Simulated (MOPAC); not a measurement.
# C3H6FI (SMILES CC(I)CF): MNDO

Aim: the vertical ionisation energy of C3H6FI at MNDO, from 2 runs. 

Program for the calculation: MOPAC 23.2.5.

6 further runs of the same task are left out: 6 set aside as unsound or not needed.

## Step 1: The system as given

C3H6FI: 11 atoms, total charge 0, spin state singlet. SMILES: `CC(I)CF`. The shape was relaxed beforehand at MNDO. This is one conformer, not always the lowest.

Bond lengths: C1–C2 1.533 Å, C2–I3 2.040 Å, C2–C4 1.561 Å, C4–F5 1.350 Å, C1–H6 1.109 Å, C1–H7 1.108 Å, C1–H8 1.110 Å, C2–H9 1.115 Å, C4–H10 1.123 Å, C4–H11 1.124 Å. Some angles: C1–C2–I3 111.5°, C1–C2–C4 114.6°, I3–C2–C4 113.4°, C2–C4–F5 114.6°, C1–C2–H9 107.2°, I3–C2–H9 104.5°, C4–C2–H9 104.8°, C2–C1–H6 110.4°, C2–C1–H7 112.3°, C2–C1–H8 111.0°.

## Step 2: Vibrational wavenumbers at MNDO

Input file mol.mop:

```
MNDO FORCE THERMO(298,398,100) THREADS=1 AUX(PRECISION=6)
C3H6FI charge 0
CC(I)CF
C     -0.934568 +1     0.829406 +1    -0.500654 +1
C      0.272944 +1    -0.115499 +1    -0.481246 +1
I      1.915820 +1     0.754871 +1    -1.322057 +1
C      0.560260 +1    -0.772828 +1     0.905558 +1
F      0.762619 +1     0.103842 +1     1.911578 +1
H     -1.176809 +1     1.126878 +1    -1.541400 +1
H     -0.755474 +1     1.752976 +1     0.084391 +1
H     -1.835176 +1     0.332758 +1    -0.083567 +1
H      0.033755 +1    -0.970211 +1    -1.156715 +1
H      1.455962 +1    -1.442760 +1     0.809735 +1
H     -0.305219 +1    -1.440374 +1     1.167572 +1
```

Run with:

```sh
$ mopac mol.mop
```

mol.out:

```text
MOPAC v23.2.5
MNDO CALCULATION RESULTS
[...]
           Empirical Formula: C3 H6 I F  =    11 atoms
      MOLECULAR POINT GROUP   :   C1
[...]
 DIPOLE           X         Y         Z       TOTAL
 POINT-CHG.     0.297    -0.025    -1.400     1.432
 HYBRID        -0.419    -1.395    -0.273     1.482
 SUM           -0.121    -1.419    -1.673     2.198
          GRADIENT NORM =   0.11535
[...]
          ZERO POINT ENERGY      57.336 KCAL/MOL
[...]
 FREQUENCY            83.67         C  4 -- F  5         +13.4% (463.9%)      0.0%
[...]
 FREQUENCY           190.01         C  1 -- H  7         +31.9% (328.1%)      0.0%
[...]
 FREQUENCY          3239.64         C  4 -- H 10         +54.1% ( 73.0%)     97.7%
[...]
 FREQUENCY          3260.50         C  1 -- H  8         +61.4% ( 81.0%)     98.7%
[...]
 FREQUENCY          3272.96         C  1 -- H  7         +54.9% ( 76.5%)     98.7%
[...]
 FREQUENCY          3343.91         C  1 -- H  7         +39.7% ( 61.1%)     97.2%
[...]
   TEMP. (K)   PARTITION FUNCTION   H.O.F.    ENTHALPY  HEAT CAPACITY ENTROPY
                                   KCAL/MOL   CAL/MOLE    CAL/K/MOL  CAL/K/MOL
 298.00  VIB.     0.1496D+02                  2005.8315    13.3084    12.1076
         ROT.     0.2919D+06                   888.2803     2.9808    27.9878
         INT.     0.4367D+07                  2894.1118    16.2892    40.0954
         TRA.     0.2492D+28                  1480.4672     4.9680    41.5972
         TOT.                      -50.092    4374.5790    21.2572    81.6926
 298.00  VIB.     0.1496D+02                  2005.8315    13.3084    12.1076
         ROT.     0.2919D+06                   888.2803     2.9808    27.9878
[...]
           FORCE CONSTANT IN CARTESIAN COORDINATES (Millidynes/A)
    ATOM   CHEMICAL       X               Y               Z
   NUMBER   SYMBOL  FORCE CONSTANT  FORCE CONSTANT  FORCE CONSTANT
      1       C        8.709033        9.045460        9.184751
      2       C        8.254682        6.724393        8.230619
      3       I        0.784017        3.390822        0.281394
      4       C        9.193009        8.652370       12.187722
      5       F        1.755160        1.440604       10.120247
      6       H        1.468439        1.974853        4.113031
      7       H        1.577489        1.736084        4.277036
      8       H        1.494120        5.321489        0.710251
      9       H        1.293945        1.493439        4.666553
     10       H        5.698595        0.786754        1.097262
[...]
 * JOB ENDED NORMALLY *
[...]
```

Wall time 0.16 s (1 thread of Intel Xeon Platinum 8375C at 2.90GHz (Ice Lake), shared host).

## Step 3: The doublet cation: a single-point energy at MNDO

Input file run.mop:

```
MNDO DOUBLET CHARGE=1 DISP 1SCF AUX(PRECISION=9) THREADS=1


C     -0.934568 +1     0.829406 +1    -0.500654 +1
C      0.272944 +1    -0.115499 +1    -0.481246 +1
I      1.915820 +1     0.754871 +1    -1.322057 +1
C      0.560260 +1    -0.772828 +1     0.905558 +1
F      0.762619 +1     0.103842 +1     1.911578 +1
H     -1.176809 +1     1.126878 +1    -1.541400 +1
H     -0.755474 +1     1.752976 +1     0.084391 +1
H     -1.835176 +1     0.332758 +1    -0.083567 +1
H      0.033755 +1    -0.970211 +1    -1.156715 +1
H      1.455962 +1    -1.442760 +1     0.809735 +1
H     -0.305219 +1    -1.440374 +1     1.167572 +1
```

Run with:

```sh
$ mopac run.mop
```

run.out, cut to the lines that bear on the results:

```text
MOPAC v23.2.5
MNDO CALCULATION RESULTS
[...]
           Empirical Formula: C3 H6 I F  =    11 atoms
      MOLECULAR POINT GROUP   :   C1
[...]
     SCF FIELD WAS ACHIEVED
[...]
                              SUM =        187.48225 KCAL/MOL = FINAL HEAT OF FORMATION
          TOTAL ENERGY            =      -1279.80497 EV
          ELECTRONIC ENERGY       =      -3713.89734 EV
          CORE-CORE REPULSION     =       2434.09238 EV
          COSMO AREA              =        132.78 SQUARE ANGSTROMS
          COSMO VOLUME            =        127.17 CUBIC ANGSTROMS
          IONIZATION POTENTIAL    =         17.540238 EV
          ALPHA SOMO LUMO (EV)    =        -17.573 -7.363
          BETA  SOMO LUMO (EV)    =        -17.540 -9.532
          NO. OF ALPHA ELECTRONS  =         16
          NO. OF BETA  ELECTRONS  =         15
          MOLECULAR WEIGHT        =        187.9833         POINT GROUP:  C1
[...]
                             CARTESIAN COORDINATES
   1    C       -0.934568000     0.829406000    -0.500654000
[...]
              NET ATOMIC CHARGES AND DIPOLE CONTRIBUTIONS
  ATOM NO.   TYPE          CHARGE      No. of ELECS.   s-Pop       p-Pop
    1          C           0.001422        3.9986     1.22546     2.77311
    2          C          -0.129457        4.1295     1.27784     2.85162
    3          I           0.688465        6.3115     1.97257     4.33897
    4          C           0.228580        3.7714     1.21162     2.55980
    5          F          -0.203928        7.2039     1.88997     5.31395
    6          H           0.042003        0.9580     0.95800
    7          H           0.050942        0.9491     0.94906
    8          H           0.077949        0.9221     0.92205
    9          H           0.115478        0.8845     0.88452
   10          H           0.046836        0.9532     0.95316
   11          H           0.081710        0.9183     0.91829
 DIPOLE           X         Y         Z       TOTAL
 POINT-CHG.    -1.340    -1.487    -1.876     2.744
 HYBRID        -0.524    -0.474    -0.017     0.707
 SUM           -1.864    -1.961    -1.893     3.302
[...]
                    (S**2)  =    0.762617
[...]
 * JOB ENDED NORMALLY *
[...]
```

Wall time 0.04 s (1 thread of Intel Xeon Platinum 8375C at 2.90GHz (Ice Lake), shared host).

## Step 4: Outcome

Level: MNDO.

```
                                          quantity           value
                    run 2, MNDO: heat of formation  -50.1 kcal/mol
           run 2, MNDO: lowest harmonic wavenumber         84 cm⁻¹
          run 2, MNDO: highest harmonic wavenumber       3344 cm⁻¹
                    run 2, MNDO: zero-point energy    239.9 kJ/mol
                      doublet cation: total energy    -47.03197 Eh
        doublet cation: HOMO energy (over α and β)       -17.54 eV
        doublet cation: LUMO energy (over α and β)        -9.53 eV
                 doublet cation: heat of formation  187.5 kcal/mol
                              doublet cation: ⟨S²⟩           0.763
vertical ionisation energy (to the doublet cation)       10.302 eV
```

In words: The vertical ionisation energy comes to 10.30 eV (994 kJ/mol). All 27 modes (run 2, MNDO) are real, so the shape is a minimum at this level.
